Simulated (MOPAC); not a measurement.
# CH5FNSi (SMILES [CH2][SiH](N)F) at MNDOD(5 orbitals) (COSMO ε = 40, active occupied 1, ci CI, root 1, solvent radius 2 angstrom)

What is the energy difference between two shapes of CH5FNSi at MNDOD(5 orbitals) (COSMO ε = 40, active occupied 1, ci CI, root 1, solvent radius 2 angstrom)? 

Program for the calculation: MOPAC 23.2.5.

7 further runs of the same task are left out: 1 that didn't finish, 6 set aside as unsound or not needed.

### 1 The structure to begin with

CH5FNSi has 9 atoms, charge 0, and is taken as a doublet. As SMILES, `[CH2][SiH](N)F`. The shape is that of a GFN2-xTB optimisation. This is one conformer, not always the lowest.

Bond lengths: C1–Si2 1.842 Å, Si2–N3 1.717 Å, Si2–F4 1.626 Å, C1–H5 1.075 Å, C1–H6 1.074 Å, Si2–H7 1.457 Å, N3–H8 1.006 Å, N3–H9 1.006 Å. Some angles: C1–Si2–N3 108.6°, C1–Si2–F4 106.6°, N3–Si2–F4 113.2°, C1–Si2–H7 118.5°, N3–Si2–H7 107.3°, F4–Si2–H7 102.8°, Si2–C1–H5 121.9°, Si2–C1–H6 122.4°, Si2–N3–H8 119.4°, Si2–N3–H9 120.1°.

### 2 Energy and gradient at MNDOD(5 orbitals) (COSMO ε = 40, active occupied 1, ci CI, root 1, solvent radius 2 angstrom)

mol.mop reads:

```
MNDOD MECI EPS=40 1SCF RSOLV=2.0 RHF C.I.=(5,1) ++
MULLIK BONDS GRADIENTS DOUBLET NSPA=42 THREADS=1 AUX(PRECISION=6)
MNDOD gradient
[CH2][SiH](N)F
C
Si 1 r2
N 2 r3 1 a3
F 2 r4 3 a4 1 d4
H 1 r5 2 a5 4 d5
H 1 r6 5 a6 2 d6
H 2 r7 4 a7 1 d7
H 3 r8 2 a8 7 d8
H 3 r9 8 a9 2 d9

r2 1.841640
r3 1.717199
a3 108.565610
r4 1.625521
a4 113.161800
d4 -118.129710
r5 1.075135
a5 121.889190
d5 -28.097700
r6 1.074425
a6 115.164580
d6 171.527080
r7 1.456609
a7 102.833260
d7 -125.344420
r8 1.006477
a8 119.412360
d8 -50.953880
r9 1.006399
a9 110.133220
d9 145.031820
```

Started as:

```console
$ mopac mol.mop
```

mol.out:

```text
MOPAC v23.2.5
MNDOD CALCULATION RESULTS

 *  MNDOD      - The MNDOD Hamiltonian to be used
 *  DOUBLET    - SPIN STATE DEFINED AS A DOUBLET
 *  RHF        - RESTRICTED HARTREE-FOCK CALCULATION
 *  C.I.=(N,M) - 1 DOUBLY FILLED LEVELS USED IN A C.I. INVOLVING 5 M.O.'S
 *  EPS=40     - USE COSMO IMPLICIT SOLVATION MODEL
 *  RSOLV=  2.000
 *  NSPA=   42
 *  1SCF       - DO 1 SCF AND THEN STOP
 *  THREADS=1  - MULTI-THREADING NOT USED
 *  AUX        - OUTPUT AUXILIARY INFORMATION
 *  GRADIENTS  - ALL GRADIENTS TO BE PRINTED
 *  BONDS      - FINAL BOND-ORDER MATRIX TO BE PRINTED
 *  MECI       - M.E.C.I. WORKING TO BE PRINTED
 *  MULLIK     - THE MULLIKEN ANALYSIS TO BE PERFORMED
MNDOD MECI EPS=40 1SCF RSOLV=2.0 RHF C.I.=(5,1) MULLIK BONDS GRADIENTS DOUBLET NSPA=42 THREADS=1 AUX(PRECISION=6) SYMMETRY
 MNDOD gradient
 [CH2][SiH](N)F
  ATOM    CHEMICAL      BOND LENGTH      BOND ANGLE     TWIST ANGLE
 NUMBER    SYMBOL       (ANGSTROMS)      (DEGREES)       (DEGREES)
   (I)                     NA:I           NB:NA:I       NC:NB:NA:I       NA    NB    NC
     1       C          0.00000000       0.0000000       0.0000000        0     0     0
     2      Si          1.84164000  *    0.0000000       0.0000000        1     0     0
     3       N          1.71719900  *  108.5656100  *    0.0000000        2     1     0
     4       F          1.62552100  *  113.1618000  * -118.1297100  *     2     3     1
     5       H          1.07513500  *  121.8891900  *  -28.0977000  *     1     2     4
     6       H          1.07442500  *  115.1645800  *  171.5270800  *     1     5     2
     7       H          1.45660900  *  102.8332600  * -125.3444200  *     2     4     1
     8       H          1.00647700  *  119.4123600  *  -50.9538800  *     3     2     7
     9       H          1.00639900  *  110.1332200  *  145.0318200  *     3     8     2

          CARTESIAN COORDINATES

    NO.       ATOM           X           Y           Z

     1         C          0.0000      0.0000      0.0000
     2        Si          1.8416      0.0000      0.0000
     3         N          2.3884      1.6278      0.0000
     4         F          2.3060     -0.8304      1.3180
     5         H         -0.5680     -0.7930      0.4521
     6         H         -0.5753      0.7074     -0.5683
     7         H          2.5366     -0.6897     -1.0785
     8         H          3.3769      1.8172      0.0018
     9         H          1.9014      2.3235      0.5402

           Empirical Formula: C H5 N Si F  =     9 atoms

      MOLECULAR POINT GROUP   :   C1

 DOUBLET STATE CALCULATION

      THERE ARE   12 DOUBLY FILLED LEVELS

      RHF CALCULATION, NO. OF DOUBLY OCCUPIED LEVELS = 12

                       NO. OF SINGLY OCCUPIED LEVELS =    1

 -------------------------------------------------------------------------------
 MNDOD MECI EPS=40 1SCF RSOLV=2.0 RHF C.I.=(5,1) MULLIK BONDS GRADIENTS DOUBLET NSPA=42 THREADS=1 AUX(PRECISION=6) SYMMETRY
 MNDOD gradient
 [CH2][SiH](N)F

     1SCF WAS SPECIFIED, SO BFGS WAS NOT USED
     SCF FIELD WAS ACHIEVED

                              MNDOD CALCULATION

          FINAL HEAT OF FORMATION =        -88.33280 KCAL/MOL =    -369.58445 KJ/MOL
          VAN DER WAALS AREA      =        113.85 SQUARE ANGSTROMS

          DIELECTRIC ENERGY       =      -1533.80597 EV
          COSMO AREA              =        113.85 SQUARE ANGSTROMS
          COSMO VOLUME            =        101.15 CUBIC ANGSTROMS

          GRADIENT NORM           =         99.02256          =       33.00752 PER ATOM
          IONIZATION POTENTIAL    =         10.981922 EV          STATE:   1 DOUBLET A
          HOMO (SOMO) LUMO (EV)   =      -11.450 ( -5.159)  1.924
          NO. OF FILLED LEVELS    =         12
          AND NO. OF OPEN LEVELS  =          1
          MOLECULAR WEIGHT        =         78.1411         POINT GROUP:  C1

          MOLECULAR DIMENSIONS (Angstroms)

            Atom       Atom       Distance
            H     8    H     5     4.75165
            H     6    F     4     3.51457
            H     7    H     9     3.05460

          SCF CALCULATIONS        =          2

          WALL-CLOCK TIME         =      0.047 SECONDS
          COMPUTATION TIME        =      0.047 SECONDS

          LARGEST ATOMIC GRADIENTS

          Atom     Label                     Cartesian Gradients           Cartesian Coordinates       |Gradient|
                                           X          Y          Z        X          Y          Z

             4       F                 -84.536      1.958     10.273    2.30602   -0.83043    1.31797     85.180
             3       N                 -38.582      3.552      0.000    2.38838    1.62784    0.00000     38.745
             7       H                  14.580    -10.000    -10.513    2.53656   -0.68972   -1.07846     20.570
             6       H                 -16.226      0.219     -3.246   -0.57532    0.70745   -0.56826     16.549
             5       H                 -16.008     -0.376     -0.438   -0.56797   -0.79304    0.45212     16.018
             2      Si                  -7.822      0.000      0.000    1.84164    0.00000    0.00000      7.822
             9       H                  -1.290      1.788     -4.380    1.90142    2.32348    0.54017      4.903
             8       H                  -1.828     -2.295     -1.086    3.37687    1.81724    0.00176      3.129

       FINAL  POINT  AND  DERIVATIVES

   PARAMETER     ATOM    TYPE            VALUE        GRADIENT
      1          2 Si    BOND            1.841640     -7.821635  KCAL/ANGSTROM
      2          3  N    BOND            1.717199    -38.582113  KCAL/ANGSTROM
      3          3  N    ANGLE         108.565610      3.552443  KCAL/RADIAN
      4          4  F    BOND            1.625521    -84.536031  KCAL/ANGSTROM
      5          4  F    ANGLE         113.161800      1.958147  KCAL/RADIAN
      6          4  F    DIHEDRAL     -118.129710     10.273106  KCAL/RADIAN
      7          5  H    BOND            1.075135    -16.007812  KCAL/ANGSTROM
      8          5  H    ANGLE         121.889190     -0.375984  KCAL/RADIAN
      9          5  H    DIHEDRAL      -28.097700     -0.437645  KCAL/RADIAN
     10          6  H    BOND            1.074425    -16.225593  KCAL/ANGSTROM
     11          6  H    ANGLE         115.164580      0.219296  KCAL/RADIAN
     12          6  H    DIHEDRAL      171.527080     -3.246297  KCAL/RADIAN
     13          7  H    BOND            1.456609     14.579819  KCAL/ANGSTROM
     14          7  H    ANGLE         102.833260    -10.000162  KCAL/RADIAN
     15          7  H    DIHEDRAL     -125.344420    -10.513396  KCAL/RADIAN
     16          8  H    BOND            1.006477     -1.828457  KCAL/ANGSTROM
     17          8  H    ANGLE         119.412360     -2.295251  KCAL/RADIAN
     18          8  H    DIHEDRAL      -50.953880     -1.086095  KCAL/RADIAN
     19          9  H    BOND            1.006399     -1.290490  KCAL/ANGSTROM
     20          9  H    ANGLE         110.133220      1.787646  KCAL/RADIAN
     21          9  H    DIHEDRAL      145.031820     -4.379590  KCAL/RADIAN

  ATOM    CHEMICAL      BOND LENGTH      BOND ANGLE     TWIST ANGLE
 NUMBER    SYMBOL       (ANGSTROMS)      (DEGREES)       (DEGREES)
   (I)                     NA:I           NB:NA:I       NC:NB:NA:I       NA    NB    NC
     1       C          0.00000000       0.0000000       0.0000000        0     0     0
     2      Si          1.84164000  *    0.0000000       0.0000000        1     0     0
     3       N          1.71719900  *  108.5656100  *    0.0000000        2     1     0
     4       F          1.62552100  *  113.1618000  * -118.1297100  *     2     3     1
     5       H          1.07513500  *  121.8891900  *  -28.0977000  *     1     2     4
     6       H          1.07442500  *  115.1645800  *  171.5270800  *     1     5     2
     7       H          1.45660900  *  102.8332600  * -125.3444200  *     2     4     1
     8       H          1.00647700  *  119.4123600  *  -50.9538800  *     3     2     7
     9       H          1.00639900  *  110.1332200  *  145.0318200  *     3     8     2

                             CARTESIAN COORDINATES

   1    C        0.000000000     0.000000000     0.000000000
   2   Si        1.841640000     0.000000000     0.000000000
   3    N        2.388379648     1.627835422     0.000000000
   4    F        2.306015248    -0.830433201     1.317973766
   5    H       -0.567970329    -0.793039525     0.452120875
   6    H       -0.575316100     0.707448946    -0.568257384
   7    H        2.536560035    -0.689722641    -1.078461220
   8    H        3.376873284     1.817237587     0.001761541
   9    H        1.901418076     2.323479633     0.540172664

           Empirical Formula: C H5 N Si F  =     9 atoms

      MOLECULAR POINT GROUP   :   C1

                  EIGENVALUES
 -45.43402 -33.38391 -29.50246 -18.88436 -17.84689 -17.25274 -17.07407 -16.67965
 -14.54303 -14.05944 -12.84763 -11.45036  -5.15878   1.92386   2.96488   3.27226
   3.52266   4.55473   5.01322   5.64750   6.04379  13.02465  13.50604  13.62111
  14.52602  15.93804

              NET ATOMIC CHARGES AND DIPOLE CONTRIBUTIONS

  ATOM NO.   TYPE          CHARGE      No. of ELECS.   s-Pop       p-Pop       d-Pop
    1          C          -0.323400        4.3234     1.33080     2.99260
    2         Si           0.956179        3.0438     0.90210     1.62807     0.51365
    3          N          -0.565590        5.5656     1.52202     4.04357
    4          F          -0.298218        7.2982     1.81269     5.48553
    5          H           0.068709        0.9313     0.93129
    6          H           0.068937        0.9311     0.93106
    7          H          -0.297757        1.2978     1.29776
    8          H           0.193392        0.8066     0.80661
    9          H           0.197746        0.8023     0.80225
 DIPOLE           X         Y         Z       TOTAL
 POINT-CHG.    -0.396     1.621     0.130     1.674
 HYBRID        -0.186     0.226     0.279     0.404
 SUM           -0.582     1.847     0.410     1.979

          ATOMIC ORBITAL ELECTRON POPULATIONS

     Atom    s        px        py        pz      x^2-y^2     xz        z^2       yz        xy
    1  C   1.33080   1.09222   0.94475   0.95562
    2 Si   0.90210   0.58903   0.52452   0.51452   0.11016   0.08600   0.09712   0.13600   0.08436
    3  N   1.52202   1.13060   1.24513   1.66783
    4  F   1.81269   1.87696   1.84720   1.76136
    5  H   0.93129
    6  H   0.93106
    7  H   1.29776
    8  H   0.80661
    9  H   0.80225

          BONDING CONTRIBUTION OF EACH M.O.

  0.8199  1.4259  1.6648  1.2755  2.0718  0.9774  0.6149  1.1439  2.0087  1.6555
  1.8342  0.5357  0.1488 -2.1131 -1.5124 -1.5178 -1.4652 -1.8010 -1.9794 -1.7637
 -1.8191 -0.3187 -0.3166 -0.4253 -0.5249 -0.6197

            (VALENCIES)   BOND ORDERS

     1  C     (3.853)     2 Si 0.991     6  H 0.971     5  H 0.968     4  F 0.015     7  H 0.013

     2 Si     (4.241)     3  N 1.145     4  F 1.133     1  C 0.991     7  H 0.871     9  H 0.040     8  H 0.039
                          5  H 0.033     6  H 0.031

     3  N     (3.004)     2 Si 1.145     8  H 0.930     9  H 0.929     4  F 0.032     7  H 0.010

     4  F     (1.182)     2 Si 1.133     3  N 0.032     7  H 0.017     1  C 0.015

     5  H     (0.995)     1  C 0.968     2 Si 0.033

     6  H     (0.995)     1  C 0.971     2 Si 0.031

     7  H     (0.911)     2 Si 0.871     4  F 0.017     1  C 0.013     3  N 0.010

     8  H     (0.963)     3  N 0.930     2 Si 0.039

     9  H     (0.961)     3  N 0.929     2 Si 0.040

          MULTI-ELECTRON CONFIGURATION INTERACTION CALCULATION

          COMPONENT OF SPIN  =  0.5

           NO OF CONFIGURATIONS CONSIDERED = 50

 CONFIGURATIONS CONSIDERED IN C.I.
 M.O. NUMBER :        12  13  14  15  16
          ENERGY

              1        1   1   0   0   0
         -2.6046       1   0   0   0   0

              2        1   1   0   0   0
          4.1850       0   1   0   0   0

              3        1   1   0   0   0
          4.2914       0   0   1   0   0

              4        1   1   0   0   0
          5.1916       0   0   0   1   0

              5        1   1   0   0   0
          5.6991       0   0   0   0   1

              6        1   0   1   0   0
          3.4936       1   0   0   0   0

              7        1   0   1   0   0
          4.1575       0   1   0   0   0

              8        1   0   1   0   0
         10.3537       0   0   1   0   0

              9        1   0   1   0   0
         10.1175       0   0   0   1   0

             10        1   0   1   0   0
         10.4022       0   0   0   0   1

             11        1   0   0   1   0
          4.6862       1   0   0   0   0

             12        1   0   0   1   0
          4.9796       0   1   0   0   0

             13        1   0   0   1   0
         10.0394       0   0   1   0   0

             14        1   0   0   1   0
         11.1418       0   0   0   1   0

             15        1   0   0   1   0
         10.7188       0   0   0   0   1

             16        1   0   0   0   1
          4.5920       1   0   0   0   0

             17        1   0   0   0   1
          5.6869       0   1   0   0   0

             18        1   0   0   0   1
         10.5238       0   0   1   0   0

             19        1   0   0   0   1
         10.9185       0   0   0   1   0

             20        1   0   0   0   1
         11.7760       0   0   0   0   1

             21        0   1   1   0   0
          4.1484       1   0   0   0   0

             22        0   1   1   0   0
         17.4305       0   1   0   0   0

             23        0   1   1   0   0
         17.5010       0   0   1   0   0

             24        0   1   1   0   0
         16.8943       0   0   0   1   0

             25        0   1   1   0   0
         17.9804       0   0   0   0   1

             26        0   1   0   1   0
          5.0685       1   0   0   0   0

             27        0   1   0   1   0
         17.9801       0   1   0   0   0

             28        0   1   0   1   0
         16.9143       0   0   1   0   0

             29        0   1   0   1   0
         17.6461       0   0   0   1   0

             30        0   1   0   1   0
         18.0246       0   0   0   0   1

             31        0   1   0   0   1
          5.5549       1   0   0   0   0

             32        0   1   0   0   1
         19.2679       0   1   0   0   0

             33        0   1   0   0   1
         17.9792       0   0   1   0   0

             34        0   1   0   0   1
         18.0034       0   0   0   1   0

             35        0   1   0   0   1
         19.6623       0   0   0   0   1

             36        0   0   1   1   0
          9.4340       1   0   0   0   0

             37        0   0   1   1   0
         16.2199       0   1   0   0   0

             38        0   0   1   1   0
         21.2437       0   0   1   0   0

             39        0   0   1   1   0
         20.8393       0   0   0   1   0

             40        0   0   1   1   0
         20.9949       0   0   0   0   1

             41        0   0   1   0   1
          9.8401       1   0   0   0   0

             42        0   0   1   0   1
         17.4275       0   1   0   0   0

             43        0   0   1   0   1
         22.2284       0   0   1   0   0

             44        0   0   1   0   1
         21.1163       0   0   0   1   0

             45        0   0   1   0   1
         22.5524       0   0   0   0   1

             46        0   0   0   1   1
         10.7580       1   0   0   0   0

             47        0   0   0   1   1
         17.9748       0   1   0   0   0

             48        0   0   0   1   1
         21.6395       0   0   1   0   0

             49        0   0   0   1   1
         21.8659       0   0   0   1   0

             50        0   0   0   1   1
         22.5943       0   0   0   0   1

  STATE       ENERGY (EV)        Q.N.  SPIN   SYMMETRY              POLARIZATION
         ABSOLUTE     RELATIVE                                X           Y           Z

    1+   -2.633452    0.000000     1+  DOUBLET     A
    2     2.479793    5.113245     2   DOUBLET     A         0.0150      0.0027      0.0020
    3     2.918875    5.552327     1   QUARTET     A
    4     2.941310    5.574762     3   DOUBLET     A         0.0004      0.0006      0.0001
    5     3.580188    6.213640     4   DOUBLET     A         0.0018      0.0028      0.0002
    6     3.423133    6.056585     5   DOUBLET     A         0.0018      0.0040      0.0002
    7     4.476065    7.109517     6   DOUBLET     A         0.0604      0.0013      0.0001
    8     4.823608    7.457060     7   DOUBLET     A         0.0150      0.0038      0.0031
    9     5.175334    7.808786     2   QUARTET     A
   10     5.340713    7.974165     8   DOUBLET     A         0.0003      0.0000      0.0014
   11     5.331592    7.965044     3   QUARTET     A
   12     5.452105    8.085557     9   DOUBLET     A         0.0002      0.0048      0.0013
   13     5.620289    8.253741    10   DOUBLET     A         0.0002      0.0009      0.0000
   14     5.999297    8.632749    11   DOUBLET     A         0.0003      0.0002      0.0006
   15     8.154192   10.787644    12   DOUBLET     A         0.0000      0.0001      0.0000
   16     8.182188   10.815640     4   QUARTET     A
   17     8.849322   11.482774    13   DOUBLET     A         0.0000      0.0000      0.0000
   18     9.132980   11.766432     5   QUARTET     A
   19     9.601522   12.234974    14   DOUBLET     A
   20     9.494858   12.128310    15   DOUBLET     A
   21    10.107171   12.740623    16   DOUBLET     A
   22    10.863509   13.496961    17   DOUBLET     A
   23    10.719048   13.352500     6   QUARTET     A
   24    11.030481   13.663933    18   DOUBLET     A
   25    11.783180   14.416632    19   DOUBLET     A
   26    12.171378   14.804830    20   DOUBLET     A         0.0000      0.0000      0.0000
   27    13.118771   15.752223    21   DOUBLET     A
   28    13.308350   15.941802    22   DOUBLET     A
   29    14.151747   16.785199     7   QUARTET     A
   30    14.560094   17.193546    23   DOUBLET     A
   31    15.130272   17.763724    24   DOUBLET     A
   32    15.029743   17.663195     8   QUARTET     A
   33    15.423398   18.056849    25   DOUBLET     A         0.0000      0.0002      0.0000
   34    15.927005   18.560457    26   DOUBLET     A         0.0001      0.0003      0.0000
   35    17.297959   19.931411    27   DOUBLET     A
   36    17.240624   19.874076    28   DOUBLET     A
   37    18.194361   20.827813    29   DOUBLET     A
   38    18.533138   21.166590    30   DOUBLET     A
   39    18.598266   21.231718     9   QUARTET     A
   40    18.851925   21.485377    31   DOUBLET     A
   41    19.158543   21.791995    32   DOUBLET     A
   42    19.215831   21.849283    10   QUARTET     A
   43    20.021712   22.655164    33   DOUBLET     A
   44    20.203713   22.837165    34   DOUBLET     A
   45    20.736097   23.369549    35   DOUBLET     A
   46    20.098326   22.731778    36   DOUBLET     A
   47    22.176150   24.809602    37   DOUBLET     A
   48    22.638143   25.271595    38   DOUBLET     A
   49    23.500800   26.134251    39   DOUBLET     A
   50    25.550386   28.183838    40   DOUBLET     A

           'RELATIVE ENERGY' Is relative to the lowest state calculated.
           This may or may not be the ground state.
           The "+" symbol indicates the root used.

           MULLIKEN POPULATION ANALYSIS

        MULLIKEN POPULATIONS AND CHARGES

      NO.  ATOM   POPULATION      CHARGE
        1    C     4.656674     -0.656674
        2   Si     2.035544      1.964456
        3    N     5.900505     -0.900505
        4    F     7.488680     -0.488680
        5    H     0.922363      0.077637
        6    H     0.922115      0.077885
        7    H     1.487365     -0.487365
        8    H     0.796771      0.203229
        9    H     0.789983      0.210017

 *                    *
 * JOB ENDED NORMALLY *
 *                    *

 TOTAL JOB TIME:             0.05 SECONDS

 == MOPAC DONE ==
```

It took 0.08 s on 1 thread of Arm Neoverse N1, shared host.

The roots found:

```
excited state  energy (eV)    label
            1        5.113  doublet
            2        5.552  quartet
            3        5.575  doublet
            4        6.214  doublet
            5        6.057  doublet
            6        7.110  doublet
            7        7.457  doublet
            8        7.809  quartet
            9        7.974  doublet
           10        7.965  quartet
           11        8.086  doublet
           12        8.254  doublet
           13        8.633  doublet
           14       10.788  doublet
           15       10.816  quartet
           16       11.483  doublet
           17       11.766  quartet
           18       12.235  doublet
           19       12.128  doublet
           20       12.741  doublet
```

(Continued in part 2 of 2.)
